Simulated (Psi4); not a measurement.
# GaNH4 (SMILES [H][Ga]([H])[NH2]): BP86/pcseg-2 (sweep point 10), part 2 of 2

Psi4 1.11. The steps go on from the part before.

**3. The doublet cation**

File calc.py:

```python
import psi4

psi4.set_memory(1600000000)
psi4.set_num_threads(1)
psi4.core.set_output_file('gah4n.out', False)

geom = psi4.geometry("""
1 2
Ga     0.424050     0.733460     0.007650
H      1.890040     0.754090     0.501460
H     -0.291350     2.018260    -0.474150
N     -0.478200    -0.825800    -0.001250
H     -1.435720    -0.951110    -0.308080
H     -0.108820    -1.728900     0.274370
units angstrom
symmetry c1
""")

psi4.set_options({
    'basis': 'pcseg-2',
    'reference': 'uks',
    'puream': True,
    'scf_type': 'pk',
    'dft_radial_points': 99,
    'dft_spherical_points': 590,
    'maxiter': 150,
})

e = psi4.energy("bp86")
print(f'bp86 energy: {e:.10f} Eh')
```

Launch:

```
python calc.py
```

gah4n.out:

```text
=> Loading Basis Set <=

    Name: PCSEG-2
    Role: ORBITAL
    Keyword: BASIS

         ---------------------------------------------------------
                                   SCF
                              UKS Reference
                        1 Threads,   1525 MiB Core
         ---------------------------------------------------------

  ==> Geometry <==

    Molecular point group: c1
    Full point group: C1

    Geometry (in Angstrom), charge = 1, multiplicity = 2:

       Center              X                  Y                   Z               Mass
    ------------   -----------------  -----------------  -----------------  -----------------
         GA           0.164319011264     0.284017742345     0.001861970818    68.925573500000
         H            1.630309011264     0.304647742345     0.495671970818     1.007825032230
         H           -0.551080988736     1.568817742345    -0.479938029182     1.007825032230
         N           -0.737930988736    -1.275242257655    -0.007038029182    14.003074004430
         H           -1.695450988736    -1.400552257655    -0.313868029182     1.007825032230
         H           -0.368550988736    -2.178342257655     0.268581970818     1.007825032230

  Running in c1 symmetry.

  Rotational constants: A =      3.34074  B =      0.34560  C =      0.31321 [cm^-1]
  Rotational constants: A = 100152.93031  B =  10360.90765  C =   9389.66401 [MHz]
  Nuclear repulsion =  108.906552615978484

  Charge       = 1
  Multiplicity = 2
  Electrons    = 41
  Nalpha       = 21
  Nbeta        = 20

  ==> Algorithm <==

  SCF Algorithm Type is PK.
  DIIS enabled.
  MOM disabled.
  Fractional occupation disabled.
  Guess Type is SAD.
  Energy threshold   = 1.00e-06
  Density threshold  = 1.00e-06
  Integral threshold = 1.00e-12

  ==> Primary Basis <==

  Basis Set: PCSEG-2
    Blend: PCSEG-2
    Number of shells: 49
    Number of basis functions: 129
    Number of Cartesian functions: 144
    Spherical Harmonics?: true
    Max angular momentum: 3

  ==> DFT Potential <==

   => LibXC <=

    Version 7.1.2

   => Composite Functional: BP86 <=

    BP86 GGA Exchange-Correlation Functional

    Deriv               =              1
    GGA                 =           TRUE
    Meta                =          FALSE

    Exchange Hybrid     =          FALSE
    MP2 Hybrid          =          FALSE

   => Exchange Functionals <=

    1.0000     XC_GGA_X_B88

   => Correlation Functionals <=

    1.0000     XC_GGA_C_P86

   => LibXC Density Thresholds  <==

    XC_GGA_C_P86:  1.00E-15
    XC_GGA_X_B88:  1.00E-15

   => Molecular Quadrature <=

    Radial Scheme          =       TREUTLER
    Pruning Scheme         =           NONE
    Nuclear Scheme         =       TREUTLER

    Blocking Scheme        =         OCTREE
    BS radius alpha        =              1
    Pruning alpha          =              1
    Radial Points          =             99
    Spherical Points       =            590
    Total Points           =         336578
    Total Blocks           =           2416
    Max Points             =            256
    Max Functions          =            129
    Weights Tolerance      =       1.00E-15

  ==> Integral Setup <==

  Using in-core PK algorithm.
   Calculation information:
      Number of atoms:                   6
      Number of AO shells:              49
      Number of primitives:            100
      Number of atomic orbitals:       144
      Number of basis functions:       129

      Integral cutoff                 1.00e-12
      Number of threads:                 1

  Performing in-core PK
  Using 70316610 doubles for integral storage.
  We computed 710172 shell quartets total.
  Whereas there are 750925 unique shell quartets.

  ==> DiskJK: Disk-Based J/K Matrices <==

    J tasked:                  Yes
    K tasked:                   No
    wK tasked:                  No
    Memory [MiB]:             1029
    Schwarz Cutoff:          1E-12

  Cached 11.1% of DFT collocation blocks in 0.105 [GiB].

  Minimum eigenvalue in the overlap matrix is 1.7772648653E-03.
  Reciprocal condition number of the overlap matrix is 2.6701647274E-04.
    Using symmetric orthogonalization.

  ==> Pre-Iterations <==

  SCF Guess: Superposition of Atomic Densities via on-the-fly atomic UHF (no occupation information).

   -------------------------
    Irrep   Nso     Nmo
   -------------------------
     A        129     129
   -------------------------
    Total     129     129
   -------------------------

  ==> Iterations <==

                        Total Energy        Delta E     RMS |[F,P]|

   @UKS iter SAD: -1979.10352459781234   -1.97910e+03   0.00000e+00
   @UKS iter   1: -1980.53950404340594   -1.43598e+00   1.71078e-02 DIIS/ADIIS
   @UKS iter   2: -1931.19035273654868    4.93492e+01   7.62660e-02 DIIS/ADIIS
   @UKS iter   3: -1981.26083263139662   -5.00705e+01   1.43761e-02 DIIS/ADIIS
   @UKS iter   4: -1981.71628671429312   -4.55454e-01   5.04298e-03 DIIS/ADIIS
   @UKS iter   5: -1981.86429625574124   -1.48010e-01   3.69609e-03 DIIS/ADIIS
   @UKS iter   6: -1981.96805345167013   -1.03757e-01   1.27360e-03 DIIS/ADIIS
   @UKS iter   7: -1981.86292172511730    1.05132e-01   2.91827e-03 DIIS/ADIIS
   @UKS iter   8: -1981.97562241404103   -1.12701e-01   1.02567e-03 DIIS/ADIIS
   @UKS iter   9: -1981.87380323207435    1.01819e-01   2.81192e-03 DIIS/ADIIS
[... 55 lines of further cycles ...]
   @UKS iter  65: -1981.97678780027786   -5.75918e-02   1.07723e-03 DIIS/ADIIS
   @UKS iter  66: -1981.98872321013118   -1.19354e-02   5.66760e-04 DIIS/ADIIS
   @UKS iter  67: -1981.99084614711592   -2.12294e-03   3.87521e-04 DIIS/ADIIS
   @UKS iter  68: -1981.99204469884717   -1.19855e-03   2.75592e-04 DIIS/ADIIS
   @UKS iter  69: -1981.99037865262267    1.66605e-03   4.40366e-04 DIIS/ADIIS
   @UKS iter  70: -1981.99307128711962   -2.69263e-03   5.38618e-05 DIIS
   @UKS iter  71: -1981.99308303522548   -1.17481e-05   4.48557e-05 DIIS
   @UKS iter  72: -1981.99311160235288   -2.85671e-05   4.39410e-06 DIIS
   @UKS iter  73: -1981.99311184018939   -2.37837e-07   1.55504e-06 DIIS
   @UKS iter  74: -1981.99311187327703   -3.30876e-08   2.89849e-07 DIIS
  Energy and wave function converged.

  ==> Post-Iterations <==

   Electrons on quadrature grid:
      Nalpha   =   21.0000000212 ; deviation = 2.125e-08
      Nbeta    =   20.0000000289 ; deviation = 2.886e-08
      Ntotal   =   41.0000000501 ; deviation = 5.011e-08

   @Spin Contamination Metric:   5.382015482E-03
   @S^2 Expected:                7.500000000E-01
   @S^2 Observed:                7.553820155E-01
   @S   Expected:                5.000000000E-01
   @S   Observed:                5.000000000E-01

    Orbital Energies [Eh]
    ---------------------

    Alpha Occupied:

       1A   -371.195047     2A    -45.528026     3A    -40.366202
       4A    -40.361854     5A    -40.361799     6A    -14.313375
       7A     -5.511265     8A     -3.845265     9A     -3.834667
      10A     -3.833444    11A     -1.080034    12A     -0.981450
      13A     -0.979021    14A     -0.976668    15A     -0.975701
      16A     -0.969549    17A     -0.720189    18A     -0.701494
      19A     -0.574430    20A     -0.559298    21A     -0.507680

    Alpha Virtual:

      22A     -0.287438    23A     -0.232366    24A     -0.184856
      25A     -0.141683    26A     -0.126169    27A     -0.125872
      28A     -0.075548    29A     -0.060041    30A     -0.057000
      31A     -0.056306    32A     -0.024188    33A      0.004728
      34A      0.010645    35A      0.086600    36A      0.090133
      37A      0.113120    38A      0.127419    39A      0.132650
      40A      0.144433    41A      0.173797    42A      0.201784
      43A      0.230171    44A      0.243265    45A      0.398463
      46A      0.496503    47A      0.516061    48A      0.547647
      49A      0.563052    50A      0.582610    51A      0.615580
      52A      0.616873    53A      0.620398    54A      0.672982
      55A      0.693409    56A      0.739961    57A      0.743964
      58A      0.779186    59A      0.820414    60A      0.834207
      61A      0.880053    62A      0.886344    63A      0.937225
      64A      0.939188    65A      0.962868    66A      1.041942
      67A      1.060926    68A      1.079418    69A      1.244678
      70A      1.265417    71A      1.330276    72A      1.356850
      73A      1.376558    74A      1.380941    75A      1.426226
      76A      1.526500    77A      1.587478    78A      1.629714
      79A      1.666116    80A      1.780275    81A      1.890563
      82A      2.470282    83A      2.612300    84A      2.858722
      85A      2.943626    86A      3.052457    87A      3.246650
      88A      3.250508    89A      3.351408    90A      3.382608
      91A      3.504944    92A      3.558673    93A      3.569469
      94A      3.578372    95A      3.627689    96A      3.678388
      97A      3.736913    98A      3.780530    99A      3.786334
     100A      3.832339   101A      3.847575   102A      3.919639
     103A      3.945477   104A      4.073417   105A      4.089007
     106A      4.094916   107A      4.146456   108A      4.210644
     109A      4.217339   110A      4.218242   111A      4.290703
     112A      4.370875   113A      4.435997   114A      4.511338
     115A      4.574519   116A      4.665241   117A      4.734351
     118A      4.797143   119A      4.844989   120A      5.074221
     121A      5.205824   122A      5.277875   123A      5.339252
     124A      5.530778   125A      5.766153   126A      5.834324
     127A      5.994937   128A      6.238214   129A      6.307830

    Beta Occupied:

       1A   -371.194926     2A    -45.527712     3A    -40.365951
       4A    -40.361536     5A    -40.361437     6A    -14.300788
       7A     -5.510724     8A     -3.844832     9A     -3.834181
      10A     -3.832723    11A     -1.054633    12A     -0.980241
      13A     -0.978072    14A     -0.975774    15A     -0.974578
      16A     -0.966226    17A     -0.710923    18A     -0.691826
      19A     -0.562276    20A     -0.492835

    Beta Virtual:

      21A     -0.490868    22A     -0.278481    23A     -0.221952
      24A     -0.178931    25A     -0.138071    26A     -0.122487
      27A     -0.120698    28A     -0.071624    29A     -0.056858
      30A     -0.053523    31A     -0.049558    32A     -0.015978
      33A      0.013955    34A      0.017899    35A      0.090102
      36A      0.109936    37A      0.117373    38A      0.131223
      39A      0.139352    40A      0.155339    41A      0.181124
      42A      0.207354    43A      0.237432    44A      0.254644
      45A      0.412092    46A      0.507647    47A      0.523333
      48A      0.553715    49A      0.574179    50A      0.586794
      51A      0.620205    52A      0.623321    53A      0.629335
      54A      0.680776    55A      0.696456    56A      0.750628
      57A      0.753397    58A      0.783220    59A      0.826573
      60A      0.836705    61A      0.883460    62A      0.894143
      63A      0.942722    64A      0.951354    65A      0.973060
      66A      1.053733    67A      1.078664    68A      1.088054
      69A      1.251423    70A      1.274236    71A      1.357130
      72A      1.364087    73A      1.386288    74A      1.417526
      75A      1.441119    76A      1.543017    77A      1.606193
      78A      1.676588    79A      1.689239    80A      1.794597
      81A      1.900895    82A      2.492317    83A      2.639027
      84A      2.870600    85A      2.962672    86A      3.069660
      87A      3.252744    88A      3.271273    89A      3.384186
      90A      3.393285    91A      3.524400    92A      3.577510
      93A      3.589107    94A      3.597856    95A      3.631742
      96A      3.697751    97A      3.758176    98A      3.806094
      99A      3.807662   100A      3.849655   101A      3.864321
     102A      3.929560   103A      3.961049   104A      4.088483
     105A      4.095071   106A      4.101447   107A      4.167681
     108A      4.221438   109A      4.237428   110A      4.241016
     111A      4.305266   112A      4.386734   113A      4.446714
     114A      4.511745   115A      4.590331   116A      4.682756
     117A      4.792651   118A      4.816744   119A      4.898617
     120A      5.084594   121A      5.212846   122A      5.308057
     123A      5.362455   124A      5.558366   125A      5.775562
     126A      5.853752   127A      6.000376   128A      6.244492
     129A      6.316657

    Final Occupation by Irrep:
              A
    DOCC [    20 ]
    SOCC [     1 ]
    NA   [    21 ]
    NB   [    20 ]

  @UKS Final Energy: -1981.99311187327703

   => Energetics <=

    Nuclear Repulsion Energy =            108.9065526159784838
    One-Electron Energy =               -2967.4346521200159259
    Two-Electron Energy =                 960.0024128798841048
    DFT Exchange-Correlation Energy =     -83.4674252491237212
    Empirical Dispersion Energy =           0.0000000000000000
    VV10 Nonlocal Energy =                  0.0000000000000000
    Total Energy =                      -1981.9931118732770301

  UHF NO Occupations:
  HONO-2 :   19  A 1.9996337
  HONO-1 :   20  A 1.9980842
  HONO-0 :   21  A 1.0000000
  LUNO+0 :   22  A 0.0019158
  LUNO+1 :   23  A 0.0003663
  LUNO+2 :   24  A 0.0002143
  LUNO+3 :   25  A 0.0001084

Computation Completed

Properties will be evaluated at   0.000000,   0.000000,   0.000000 [a0]

Properties computed using the SCF density matrix

 Multipole Moments:

 ------------------------------------------------------------------------------------
     Multipole            Electronic (a.u.)      Nuclear  (a.u.)        Total (a.u.)
 ------------------------------------------------------------------------------------

 L = 1.  Multiply by 2.5417464519 to convert [e a0] to [Debye]
 Dipole X            :          1.3315087           -1.9963096           -0.6648009
 Dipole Y            :          2.3054008           -3.4536159           -1.1482151
 Dipole Z            :          0.0181186           -0.0398680           -0.0217494
 Magnitude           :                                                    1.3269631

 ------------------------------------------------------------------------------------

	total time  =        100 seconds =       1.67 minutes
```

The script printed:

```text
bp86 energy: -1981.9931118733 Eh
```

Wall time 1.7 min (1 thread of Intel Xeon 6975P-C (Granite Rapids), shared host); peak memory 0.95 GiB.

**4. Outcome**

The summary covers parts 1 to 2.

At BP86/pcseg-2 (sweep point 10):

```
                                          quantity           value
                       singlet GaNH4: total energy  -1982.35816 Eh
                      singlet GaNH4: dipole moment          1.25 D
                        singlet GaNH4: HOMO energy        -6.31 eV
                        singlet GaNH4: LUMO energy        -1.63 eV
                      singlet GaNH4: HOMO–LUMO gap         4.68 eV
                      doublet cation: total energy  -1981.99311 Eh
doublet cation: HOMO energy (highest over α and β)       -13.41 eV
 doublet cation: LUMO energy (lowest over α and β)       -13.36 eV
                              doublet cation: ⟨S²⟩           0.755
vertical ionisation energy (to the doublet cation)        9.933 eV
```

**Reading.** The vertical ionisation energy comes to 9.93 eV (958 kJ/mol). −ε(HOMO) before ionisation, 6.31 eV, is 3.62 eV below this ionisation energy.
